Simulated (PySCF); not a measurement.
# GaH5OSi: core binding energies at several levels of theory

Aim: compute the core binding energies of GaH5OSi (`[SiH3][O][GaH2]`) at several levels, and see how far they spread and what each costs.

Programs: PySCF 2.14.0, with density-fitted response routines of our own. Each step states its level of theory. These are calculated values for one molecule in the gas phase, unless marked as measured. Atoms are numbered from 0 throughout.

### 1 The molecule as given

8 atoms, charge 0, multiplicity 1; geometry from: GFN2-xTB. The atoms were then displaced at random by about 0.01 Å, so the start is not that level's minimum.

Bonds of the start (Å): Si0–O1 1.67, O1–Ga2 1.74, Si0–H3 1.47, Si0–H4 1.46, Si0–H5 1.44, Ga2–H6 1.53, Ga2–H7 1.54.

### 2 Relaxing the molecule at PBE0-D3(BJ)/def2-SVP

The job: settings as JSON, then the geometry in Å.

```
{"job": {"xc": "PBE0", "basis": "def2-SVP", "d3": "d3bj", "grid": 1, "shake": 0.01, "kind": "geom"}, "charge": 0, "multiplicity": 1}
Si     1.430640    -0.423440     0.277930
O     -0.148770     0.044530    -0.012740
Ga    -1.801440     0.505820    -0.317890
H      2.073080    -0.588220    -1.038280
H      2.029550     0.684970     1.018270
H      1.344350    -1.635940     1.044000
H     -2.507360    -0.223720    -1.457780
H     -2.364920     1.616850     0.589520
```

Run with:

```sh
$ OMP_NUM_THREADS=1 python probes_run.py task.json out
```

The driver reads the jobs from task.json and runs them one after another.

The program printed:

```text
step   0  E = -2291.75250243  max force = 0.037149
step   1  E = -2291.75742999  max force = 0.017380
step   2  E = -2291.75845634  max force = 0.003401
step   3  E = -2291.75851816  max force = 0.001248
step   4  E = -2291.75854820  max force = 0.001680
step   5  E = -2291.75866743  max force = 0.003978
step   6  E = -2291.75885554  max force = 0.006047
step   7  E = -2291.75902738  max force = 0.005750
step   8  E = -2291.75920330  max force = 0.003575
step   9  E = -2291.75933931  max force = 0.002144
step  10  E = -2291.75937365  max force = 0.000853
step  11  E = -2291.75940210  max force = 0.000427
step  12  E = -2291.75940778  max force = 0.000301
optimisation converged
```

Wall time 32 s (1 thread of Arm Neoverse V2, shared host); peak memory 0.37 GiB.

Step by step:

```csv
step,energy from step 0 (eV),largest force component (eV/Å)
0,0.0000,1.9103
1,-0.1341,0.8937
2,-0.1620,0.1749
3,-0.1637,0.0642
4,-0.1645,0.0864
5,-0.1678,0.2046
6,-0.1729,0.3109
7,-0.1776,0.2957
8,-0.1823,0.1838
9,-0.1860,0.1102
10,-0.1870,0.0439
11,-0.1877,0.0220
12,-0.1879,0.0155
```

Close pairs (by a distance rule), those that changed most:

```
  bond  before (Å)  after (Å)  change (Å)
Si0–H5       1.437      1.496      +0.059
O1–Ga2       1.743      1.787      +0.044
Si0–H4       1.461      1.500      +0.038
Ga2–H6       1.526      1.558      +0.031
Ga2–H7       1.541      1.564      +0.023
Si0–H3       1.474      1.494      +0.020
Si0–O1       1.673      1.653      -0.020
```

The end geometry stands in the next job.

```csv
at the end point,value
point group (found at 0.08 Å tolerance),C1
"rotational constants (GHz, main isotopes)","36.209, 2.031, 1.967"
dipole moment (D),1.33
```

### 3 Core-electron binding energies: SCAN, X2C

The job: settings as JSON, then the geometry in Å.

```
{"job": {"kind": "xps"}, "charge": 0, "multiplicity": 1}
Si     1.445705    -0.374086     0.324795
O     -0.002743    -0.400818    -0.470351
Ga    -1.580315     0.436857    -0.529703
H      2.565290    -0.487465    -0.658011
H      1.622419     0.899106     1.097444
H      1.535661    -1.518206     1.283983
H     -2.534002    -0.088932    -1.643497
H     -1.793092     1.571249     0.525473
```

With the program's defaults for keys left out, this is: delta-SCF UKS SCAN, pcX-2 on the ionised atom, pcseg-1 elsewhere, spin-free X2C.

The program printed:

```text
ground state, core basis on atom 0 (Si), 126 functions
  cycle   1  E = -2307.99635059  |g| = 7.98e-01
  cycle   2  E = -2306.77821578  |g| = 2.36e+00
  cycle   3  E = -2308.11697258  |g| = 1.39e-01
  cycle   4  E = -2308.12250749  |g| = 6.62e-02
  cycle   5  E = -2308.12363221  |g| = 9.07e-03
  cycle   6  E = -2308.12365154  |g| = 1.51e-03
  cycle   7  E = -2308.12365520  |g| = 4.53e-04
  E(ground) = -2308.37195025 Eh
hole in Si 1s of atom 0
  cycle   1  E = -2239.18754826  |g| = 4.35e+00
  cycle   2  E = -2238.56462336  |g| = 2.33e+00
  cycle   3  E = -2239.19691424  |g| = 1.21e+00
  cycle   4  E = -2240.12917036  |g| = 5.18e-01
  cycle   5  E = -2240.14609319  |g| = 4.69e-01
  cycle   6  E = -2240.23413364  |g| = 6.42e-02
  cycle   7  E = -2240.23619016  |g| = 1.41e-02
  cycle   8  E = -2240.23630828  |g| = 2.93e-03
  cycle   9  E = -2240.23631281  |g| = 7.02e-04
  cycle  10  E = -2240.23631073  |g| = 1.50e-04
  E(ion) = -2240.49308633 Eh   <S^2> = 0.7522   hole on atom = 1.000   binding energy = 1847.078 eV
hole in Si 2p of atom 0
  cycle   1  E = -2303.84904313  |g| = 1.23e+00
  cycle   2  E = -2303.68861040  |g| = 1.10e+00
  cycle   3  E = -2304.12530552  |g| = 2.71e-01
  cycle   4  E = -2304.15227067  |g| = 1.84e-01
  cycle   5  E = -2304.16375392  |g| = 6.25e-02
  cycle   6  E = -2304.16560686  |g| = 5.80e-03
  cycle   7  E = -2304.16562641  |g| = 2.07e-03
  cycle   8  E = -2304.16562985  |g| = 3.52e-04
  E(ion) = -2304.42491929 Eh   <S^2> = 0.7514   hole on atom = 1.003   binding energy = 107.404 eV
  2p3/2 = 107.166 eV   2p1/2 = 107.790 eV
ground state, core basis on atom 1 (O), 115 functions
  cycle   1  E = -2308.05602279  |g| = 1.16e-01
  cycle   2  E = -2308.05134686  |g| = 1.74e-01
  cycle   3  E = -2308.05650745  |g| = 5.65e-02
  cycle   4  E = -2308.05707734  |g| = 5.52e-03
  cycle   5  E = -2308.05708773  |g| = 5.22e-04
  cycle   6  E = -2308.05708916  |g| = 1.19e-04
  E(ground) = -2308.34388682 Eh
hole in O 1s of atom 1
  cycle   1  E = -2287.46830589  |g| = 2.23e+00
  cycle   2  E = -2286.99369530  |g| = 2.23e+00
  cycle   3  E = -2288.27445438  |g| = 3.75e-01
  cycle   4  E = -2288.31372655  |g| = 7.13e-02
  cycle   5  E = -2288.31583739  |g| = 1.67e-02
  cycle   6  E = -2288.31599693  |g| = 3.72e-03
  cycle   7  E = -2288.31600325  |g| = 1.24e-03
  cycle   8  E = -2288.31600512  |g| = 1.84e-04
  E(ion) = -2288.60359573 Eh   <S^2> = 0.7631   hole on atom = 1.000   binding energy = 537.161 eV
```

It took 7.9 s on 1 thread of Arm Neoverse V2, shared host; peak memory 0.38 GiB.

Binding energies by hole, beside the orbital energy of the ground state; the difference holds orbital relaxation and, for a density functional, its self-interaction error:

```
       hole  stands for               environment  ΔSCF (eV; 2p as the shell's mean)  −ε (eV)   ⟨S²⟩
Si1s on Si0         Si0  silicon bonded to O, 3 H                            1847.08   1793.7  0.752
Si2p on Si0         Si0  silicon bonded to O, 3 H                             107.37     96.4  0.751
  O1s on O1          O1   oxygen bonded to Ga, Si                             537.16    516.2  0.763
```

With the spin-orbit splitting: Si0 2p3/2 107.17, 2p1/2 107.79 eV. The table gives each 2p level as the mean over the whole 2p shell (two parts 2p3/2, one part 2p1/2), which differs a little from the single hole in the log.

### 4 X-ray photoelectron lines: B3LYP, X2C

Settings changed since step 3:

```diff
@@ -1,2 +1,2 @@
-{"job": {"kind": "xps"}, "charge": 0, "multiplicity": 1}
+{"job": {"kind": "xps", "xc": "B3LYP"}, "charge": 0, "multiplicity": 1}
 Si     1.445705    -0.374086     0.324795
```

Method: delta-SCF UKS B3LYP, pcX-2 on the ionised atom, pcseg-1 elsewhere, spin-free X2C.

The program printed:

```text
ground state, core basis on atom 0 (Si), 126 functions
  cycle   1  E = -2308.15333010  |g| = 8.17e-01
  cycle   2  E = -2307.31826333  |g| = 2.08e+00
  cycle   3  E = -2308.28201349  |g| = 1.00e-01
  cycle   4  E = -2308.28481793  |g| = 4.24e-02
  cycle   5  E = -2308.28524475  |g| = 5.18e-03
  cycle   6  E = -2308.28525072  |g| = 8.70e-04
  cycle   7  E = -2308.28525032  |g| = 2.31e-04
  E(ground) = -2308.28850695 Eh
hole in Si 1s of atom 0
  cycle   1  E = -2239.38757314  |g| = 4.38e+00
  cycle   2  E = -2239.75980388  |g| = 1.98e+00
  cycle   3  E = -2240.29234070  |g| = 5.98e-01
  cycle   4  E = -2240.39803121  |g| = 3.79e-01
  cycle   5  E = -2240.44831041  |g| = 1.14e-01
  cycle   6  E = -2240.45434019  |g| = 6.68e-03
  cycle   7  E = -2240.45435849  |g| = 1.69e-03
  cycle   8  E = -2240.45435996  |g| = 2.44e-04
  E(ion) = -2240.45758282 Eh   <S^2> = 0.7517   hole on atom = 1.000   binding energy = 1845.773 eV
hole in Si 2p of atom 0
  cycle   1  E = -2304.01898971  |g| = 1.22e+00
  cycle   2  E = -2304.07050157  |g| = 9.37e-01
  cycle   3  E = -2304.31970317  |g| = 2.11e-01
  cycle   4  E = -2304.33117493  |g| = 1.39e-01
  cycle   5  E = -2304.33825979  |g| = 2.61e-02
  cycle   6  E = -2304.33860334  |g| = 1.91e-03
  cycle   7  E = -2304.33860664  |g| = 4.31e-04
  E(ion) = -2304.34183569 Eh   <S^2> = 0.7517   hole on atom = 1.002   binding energy = 107.394 eV
  2p3/2 = 107.162 eV   2p1/2 = 107.782 eV
ground state, core basis on atom 1 (O), 115 functions
  cycle   1  E = -2308.24384777  |g| = 7.59e-02
  cycle   2  E = -2308.24291469  |g| = 8.44e-02
  cycle   3  E = -2308.24395300  |g| = 4.01e-02
  cycle   4  E = -2308.24422756  |g| = 3.28e-03
  cycle   5  E = -2308.24423147  |g| = 2.37e-04
  E(ground) = -2308.24715467 Eh
hole in O 1s of atom 1
  cycle   1  E = -2287.67129172  |g| = 2.25e+00
  cycle   2  E = -2287.30282204  |g| = 2.20e+00
  cycle   3  E = -2288.49019314  |g| = 2.90e-01
  cycle   4  E = -2288.51312869  |g| = 4.34e-02
  cycle   5  E = -2288.51377133  |g| = 5.79e-03
  cycle   6  E = -2288.51378720  |g| = 1.20e-03
  cycle   7  E = -2288.51378632  |g| = 4.16e-04
  E(ion) = -2288.51669059 Eh   <S^2> = 0.7573   hole on atom = 1.000   binding energy = 536.893 eV
```

Run time: 9.6 s. Hardware: 1 thread of Arm Neoverse V2, shared host; peak memory 0.46 GiB.

The holes in one table. −ε is the ground-state orbital energy:

| hole | stands for | environment | ΔSCF (eV; 2p as the shell's mean) | −ε (eV) | ⟨S²⟩ |
| --- | --- | --- | --- | --- | --- |
| Si1s on Si0 | Si0 | silicon bonded to O, 3 H | 1845.77 | 1803.2 | 0.752 |
| Si2p on Si0 | Si0 | silicon bonded to O, 3 H | 107.37 | 99.0 | 0.752 |
| O1s on O1 | O1 | oxygen bonded to Ga, Si | 536.89 | 520.4 | 0.757 |

With the spin-orbit splitting: Si0 2p3/2 107.16, 2p1/2 107.78 eV. The table gives each 2p level as the mean over the whole 2p shell (two parts 2p3/2, one part 2p1/2), which differs a little from the single hole in the log.

### 5 X-ray photoelectron lines: PBE0, X2C

Settings changed since step 4:

```diff
@@ -1,2 +1,2 @@
-{"job": {"kind": "xps", "xc": "B3LYP"}, "charge": 0, "multiplicity": 1}
+{"job": {"kind": "xps", "xc": "PBE0"}, "charge": 0, "multiplicity": 1}
 Si     1.445705    -0.374086     0.324795
```

Level: delta-SCF UKS PBE0, pcX-2 on the ionised atom, pcseg-1 elsewhere, spin-free X2C.

The program printed:

```text
ground state, core basis on atom 0 (Si), 126 functions
  cycle   1  E = -2307.61900595  |g| = 7.51e-01
  cycle   2  E = -2307.11190116  |g| = 1.70e+00
  cycle   3  E = -2307.73005132  |g| = 7.49e-02
  cycle   4  E = -2307.73150255  |g| = 2.76e-02
  cycle   5  E = -2307.73167353  |g| = 2.58e-03
  cycle   6  E = -2307.73167561  |g| = 5.18e-04
  cycle   7  E = -2307.73167761  |g| = 1.39e-04
  E(ground) = -2307.73478554 Eh
hole in Si 1s of atom 0
  cycle   1  E = -2238.86656930  |g| = 4.38e+00
  cycle   2  E = -2239.37056434  |g| = 1.84e+00
  cycle   3  E = -2239.81664660  |g| = 5.19e-01
  cycle   4  E = -2239.89187713  |g| = 3.26e-01
  cycle   5  E = -2239.93038134  |g| = 8.39e-02
  cycle   6  E = -2239.93366633  |g| = 5.08e-03
  cycle   7  E = -2239.93367443  |g| = 1.19e-03
  cycle   8  E = -2239.93367873  |g| = 2.20e-04
  E(ion) = -2239.93677050 Eh   <S^2> = 0.7518   hole on atom = 1.000   binding energy = 1844.878 eV
hole in Si 2p of atom 0
  cycle   1  E = -2303.47971962  |g| = 1.22e+00
  cycle   2  E = -2303.57852206  |g| = 8.59e-01
  cycle   3  E = -2303.78399149  |g| = 1.87e-01
  cycle   4  E = -2303.79340076  |g| = 1.17e-01
  cycle   5  E = -2303.79849780  |g| = 2.17e-02
  cycle   6  E = -2303.79873123  |g| = 1.58e-03
  cycle   7  E = -2303.79873341  |g| = 4.57e-04
  E(ion) = -2303.80182555 Eh   <S^2> = 0.7522   hole on atom = 1.002   binding energy = 107.021 eV
  2p3/2 = 106.790 eV   2p1/2 = 107.406 eV
ground state, core basis on atom 1 (O), 115 functions
  cycle   1  E = -2307.69138801  |g| = 9.56e-02
  cycle   2  E = -2307.69078381  |g| = 7.07e-02
  cycle   3  E = -2307.69113637  |g| = 5.69e-02
  cycle   4  E = -2307.69170013  |g| = 2.38e-03
  cycle   5  E = -2307.69170278  |g| = 1.59e-04
  E(ground) = -2307.69454947 Eh
hole in O 1s of atom 1
  cycle   1  E = -2287.13369810  |g| = 2.25e+00
  cycle   2  E = -2286.88916878  |g| = 2.09e+00
  cycle   3  E = -2287.95942400  |g| = 2.68e-01
  cycle   4  E = -2287.97932099  |g| = 3.86e-02
  cycle   5  E = -2287.97981353  |g| = 4.36e-03
  cycle   6  E = -2287.97982230  |g| = 1.17e-03
  cycle   7  E = -2287.97982467  |g| = 4.23e-04
  E(ion) = -2287.98269471 Eh   <S^2> = 0.7587   hole on atom = 1.000   binding energy = 536.387 eV
```

Run time: 9.7 s. Hardware: 1 thread of Arm Neoverse V2, shared host; peak memory 0.46 GiB.

Binding energies by hole, beside the orbital energy of the ground state; the difference holds orbital relaxation and, for a density functional, its self-interaction error:

| hole | stands for | environment | ΔSCF (eV; 2p as the shell's mean) | −ε (eV) | ⟨S²⟩ |
| --- | --- | --- | --- | --- | --- |
| Si1s on Si0 | Si0 | silicon bonded to O, 3 H | 1844.88 | 1806.9 | 0.752 |
| Si2p on Si0 | Si0 | silicon bonded to O, 3 H | 107.00 | 99.7 | 0.752 |
| O1s on O1 | O1 | oxygen bonded to Ga, Si | 536.39 | 522.6 | 0.759 |

With the spin-orbit splitting: Si0 2p3/2 106.79, 2p1/2 107.41 eV. The table gives each 2p level as the mean over the whole 2p shell (two parts 2p3/2, one part 2p1/2), which differs a little from the single hole in the log.

### 6 X-ray photoelectron lines: PBE, X2C

Settings changed since step 5:

```diff
@@ -1,2 +1,2 @@
-{"job": {"kind": "xps", "xc": "PBE0"}, "charge": 0, "multiplicity": 1}
+{"job": {"kind": "xps", "xc": "PBE"}, "charge": 0, "multiplicity": 1}
 Si     1.445705    -0.374086     0.324795
```

Level: delta-SCF UKS PBE, pcX-2 on the ionised atom, pcseg-1 elsewhere, spin-free X2C.

The program printed:

```text
ground state, core basis on atom 0 (Si), 126 functions
  cycle   1  E = -2307.52091801  |g| = 8.70e-01
  cycle   2  E = -2305.47417767  |g| = 2.85e+00
  cycle   3  E = -2307.66105481  |g| = 1.89e-01
  cycle   4  E = -2307.67140767  |g| = 9.39e-02
  cycle   5  E = -2307.67393677  |g| = 1.44e-02
  cycle   6  E = -2307.67399013  |g| = 3.25e-03
  cycle   7  E = -2307.67399412  |g| = 7.21e-04
  cycle   8  E = -2307.67399202  |g| = 2.09e-04
  E(ground) = -2307.67819195 Eh
hole in Si 1s of atom 0
  cycle   1  E = -2238.84043402  |g| = 4.41e+00
  cycle   2  E = -2237.43233216  |g| = 2.60e+00
  cycle   3  E = -2233.35825556  |g| = 2.32e+00
  cycle   4  E = -2239.79608554  |g| = 4.98e-01
  cycle   5  E = -2239.77408426  |g| = 6.05e-01
  cycle   6  E = -2239.89971490  |g| = 1.84e-01
  cycle   7  E = -2239.91794463  |g| = 1.57e-02
  cycle   8  E = -2239.91809118  |g| = 4.05e-03
  cycle   9  E = -2239.91810162  |g| = 9.04e-04
  cycle  10  E = -2239.91810241  |g| = 1.72e-04
  E(ion) = -2239.92227704 Eh   <S^2> = 0.7514   hole on atom = 1.000   binding energy = 1843.732 eV
hole in Si 2p of atom 0
  cycle   1  E = -2303.42904083  |g| = 1.23e+00
  cycle   2  E = -2302.18838461  |g| = 1.60e+00
  cycle   3  E = -2303.59093872  |g| = 4.55e-01
  cycle   4  E = -2303.73315887  |g| = 2.16e-01
  cycle   5  E = -2303.73012998  |g| = 2.36e-01
  cycle   6  E = -2303.75180876  |g| = 2.41e-02
  cycle   7  E = -2303.75218918  |g| = 2.80e-03
  cycle   8  E = -2303.75219103  |g| = 8.55e-04
  cycle   9  E = -2303.75219254  |g| = 1.71e-04
  E(ion) = -2303.75636804 Eh   <S^2> = 0.7514   hole on atom = 1.002   binding energy = 106.718 eV
  2p3/2 = 106.475 eV   2p1/2 = 107.100 eV
ground state, core basis on atom 1 (O), 115 functions
  cycle   1  E = -2307.63234830  |g| = 1.22e-01
  cycle   2  E = -2307.62905702  |g| = 1.41e-01
  cycle   3  E = -2307.63103235  |g| = 1.02e-01
  cycle   4  E = -2307.63293478  |g| = 8.01e-03
  cycle   5  E = -2307.63295806  |g| = 7.54e-04
  cycle   6  E = -2307.63295840  |g| = 2.06e-04
  E(ground) = -2307.63677652 Eh
hole in O 1s of atom 1
  cycle   1  E = -2287.07934320  |g| = 2.26e+00
  cycle   2  E = -2286.27965131  |g| = 2.48e+00
  cycle   3  E = -2287.87242088  |g| = 4.08e-01
  cycle   4  E = -2287.92191802  |g| = 1.16e-01
  cycle   5  E = -2287.92784215  |g| = 1.67e-02
  cycle   6  E = -2287.92802569  |g| = 4.03e-03
  cycle   7  E = -2287.92803491  |g| = 4.08e-04
  E(ion) = -2287.93187330 Eh   <S^2> = 0.7570   hole on atom = 1.000   binding energy = 536.198 eV
```

It took 5.3 s on 1 thread of Arm Neoverse V2, shared host; peak memory 0.46 GiB.

The holes in one table. −ε is the ground-state orbital energy:

```csv
hole,stands for,environment,ΔSCF (eV; 2p as the shell's mean),−ε (eV),⟨S²⟩
Si1s on Si0,Si0,"silicon bonded to O, 3 H",1843.73,1783.7,0.751
Si2p on Si0,Si0,"silicon bonded to O, 3 H",106.68,94.2,0.751
O1s on O1,O1,"oxygen bonded to Ga, Si",536.20,510.3,0.757
```

With the spin-orbit splitting: Si0 2p3/2 106.48, 2p1/2 107.10 eV. The table gives each 2p level as the mean over the whole 2p shell (two parts 2p3/2, one part 2p1/2), which differs a little from the single hole in the log.

### 7 Core holes by ΔSCF: HF, X2C

Settings changed since step 6:

```diff
@@ -1,2 +1,2 @@
-{"job": {"kind": "xps", "xc": "PBE"}, "charge": 0, "multiplicity": 1}
+{"job": {"kind": "xps", "xc": "HF"}, "charge": 0, "multiplicity": 1}
 Si     1.445705    -0.374086     0.324795
```

Method: delta-SCF UKS HF, pcX-2 on the ionised atom, pcseg-1 elsewhere, spin-free X2C.

The program printed:

```text
ground state, core basis on atom 0 (Si), 126 functions
  cycle   1  E = -2305.45365360  |g| = 5.87e-01
  cycle   2  E = -2305.50256095  |g| = 4.38e-01
  cycle   3  E = -2305.53947476  |g| = 5.02e-02
  cycle   4  E = -2305.54055172  |g| = 7.34e-03
  cycle   5  E = -2305.54057429  |g| = 1.73e-03
  cycle   6  E = -2305.54057591  |g| = 4.89e-04
  E(ground) = -2305.54057591 Eh
hole in Si 1s of atom 0
  cycle   1  E = -2236.58979953  |g| = 4.31e+00
  cycle   2  E = -2237.53455299  |g| = 9.92e-01
  cycle   3  E = -2237.62341193  |g| = 9.70e-02
  cycle   4  E = -2237.62545951  |g| = 4.46e-02
  cycle   5  E = -2237.62620885  |g| = 7.76e-03
  cycle   6  E = -2237.62625452  |g| = 2.95e-03
  cycle   7  E = -2237.62626980  |g| = 1.50e-03
  cycle   8  E = -2237.62627603  |g| = 5.26e-04
  cycle   9  E = -2237.62627681  |g| = 1.75e-04
  E(ion) = -2237.62627681 Eh   <S^2> = 0.7544   hole on atom = 1.000   binding energy = 1848.042 eV
hole in Si 2p of atom 0
  cycle   1  E = -2301.30570910  |g| = 1.20e+00
  cycle   2  E = -2301.58953453  |g| = 3.81e-01
  cycle   3  E = -2301.61346167  |g| = 4.06e-02
  cycle   4  E = -2301.61397238  |g| = 2.35e-02
  cycle   5  E = -2301.61421994  |g| = 6.49e-03
  cycle   6  E = -2301.61427172  |g| = 3.22e-03
  cycle   7  E = -2301.61429359  |g| = 1.26e-03
  cycle   8  E = -2301.61429743  |g| = 3.94e-04
  E(ion) = -2301.61429743 Eh   <S^2> = 0.7571   hole on atom = 1.002   binding energy = 106.839 eV
  2p3/2 = 106.637 eV   2p1/2 = 107.232 eV
ground state, core basis on atom 1 (O), 115 functions
  cycle   1  E = -2305.50100792  |g| = 3.91e-02
  cycle   2  E = -2305.50116141  |g| = 1.30e-02
  cycle   3  E = -2305.50118421  |g| = 6.97e-03
  cycle   4  E = -2305.50119240  |g| = 5.21e-04
  cycle   5  E = -2305.50119257  |g| = 1.48e-04
  E(ground) = -2305.50119257 Eh
hole in O 1s of atom 1
  cycle   1  E = -2284.95559641  |g| = 2.21e+00
  cycle   2  E = -2285.48076256  |g| = 1.21e+00
  cycle   3  E = -2285.79034156  |g| = 9.67e-02
  cycle   4  E = -2285.79300492  |g| = 1.97e-02
  cycle   5  E = -2285.79337380  |g| = 8.91e-03
  cycle   6  E = -2285.79347103  |g| = 1.90e-03
  cycle   7  E = -2285.79347533  |g| = 4.35e-04
  E(ion) = -2285.79347533 Eh   <S^2> = 0.7694   hole on atom = 1.000   binding energy = 536.274 eV
```

Run time: 6.2 s. Hardware: 1 thread of Arm Neoverse V2, shared host; peak memory 0.46 GiB.

The holes in one table. −ε is the ground-state orbital energy:

```csv
hole,stands for,environment,ΔSCF (eV; 2p as the shell's mean),−ε (eV),⟨S²⟩
Si1s on Si0,Si0,"silicon bonded to O, 3 H",1848.04,1876.2,0.754
Si2p on Si0,Si0,"silicon bonded to O, 3 H",106.84,115.2,0.757
O1s on O1,O1,"oxygen bonded to Ga, Si",536.27,559.1,0.769
```

With the spin-orbit splitting: Si0 2p3/2 106.64, 2p1/2 107.23 eV. The table gives each 2p level as the mean over the whole 2p shell (two parts 2p3/2, one part 2p1/2), which differs a little from the single hole in the log.

[end of part 1 of 2]
